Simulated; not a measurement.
# B2W: the cost of one run

Computed with an electronic-structure code (DFT PBE, scalar-relativistic, plane waves, PAW, unless a step's input says otherwise).

### Step 1. Starting point

It takes space group P6/mmm (No. 191, hexagonal). The conventional cell has a = 3.020 Å, b = 3.020 Å, c = 3.050 Å, α = 90.00°, β = 90.00°, γ = 120.00°. B (site symmetry -6m2) has 3 B at 1.74 Å and 6 W at 2.32 Å as nearest neighbours. W (site symmetry 6/mmm) is surrounded by 12 B at 2.32 Å.

Coordinates:

```cif
data_structure
_symmetry_space_group_name_H-M 'P6/mmm'
_symmetry_Int_Tables_number 191
_cell_length_a 3.0200
_cell_length_b 3.0200
_cell_length_c 3.0500
_cell_angle_alpha 90.000
_cell_angle_beta 90.000
_cell_angle_gamma 120.000
_cell_volume 24.09
loop_
_atom_site_label
_atom_site_type_symbol
_atom_site_symmetry_multiplicity
_atom_site_Wyckoff_symbol
_atom_site_fract_x
_atom_site_fract_y
_atom_site_fract_z
_atom_site_occupancy
B1 B 2 d 0.33333 0.66667 0.50000 1
W1 W 1 a 0.00000 0.00000 0.00000 1
```

The start is a polymorph listed in a database, not an invented cell.

### Step 2. Probe: one point on a coarse mesh

input.yaml

```yaml
crystal:
  lattice:
    - [3.02000141, 0.0, 0.0]
    - [-1.5100007, 2.61539794, 0.0]
    - [0.0, 0.0, 3.04999995]
  atoms:
    - { symbol: B, position: [0.33333333, 0.66666667, 0.5] }
    - { symbol: B, position: [0.66666667, 0.33333333, 0.5] }
    - { symbol: W, position: [0.0, 0.0, 0.0] }
basis:
  ecutwfc: 420
kpoints:
  mp_grid: { grid: [6, 6, 6] }
hamiltonian:
  xc: pbe
scf:
  occupations: { method: gaussian, width: 0.1 }
  lower_state_search: "off"
output:
  forces: true
  stress: true
  eigenvalues: true
```

Started as:

```bash
$ dft run input.yaml --threads 1 --pin off --max-ram 2560MiB --backend cpu --events-out ev --progress --plain --runs-dir out
```

Q: Estimate wall time and peak memory on 1 thread of Intel Xeon Platinum 8259CL at 2.50GHz (Skylake/Cascade Lake), shared host.

About 1.3 s, with a peak of 0.33 GiB.
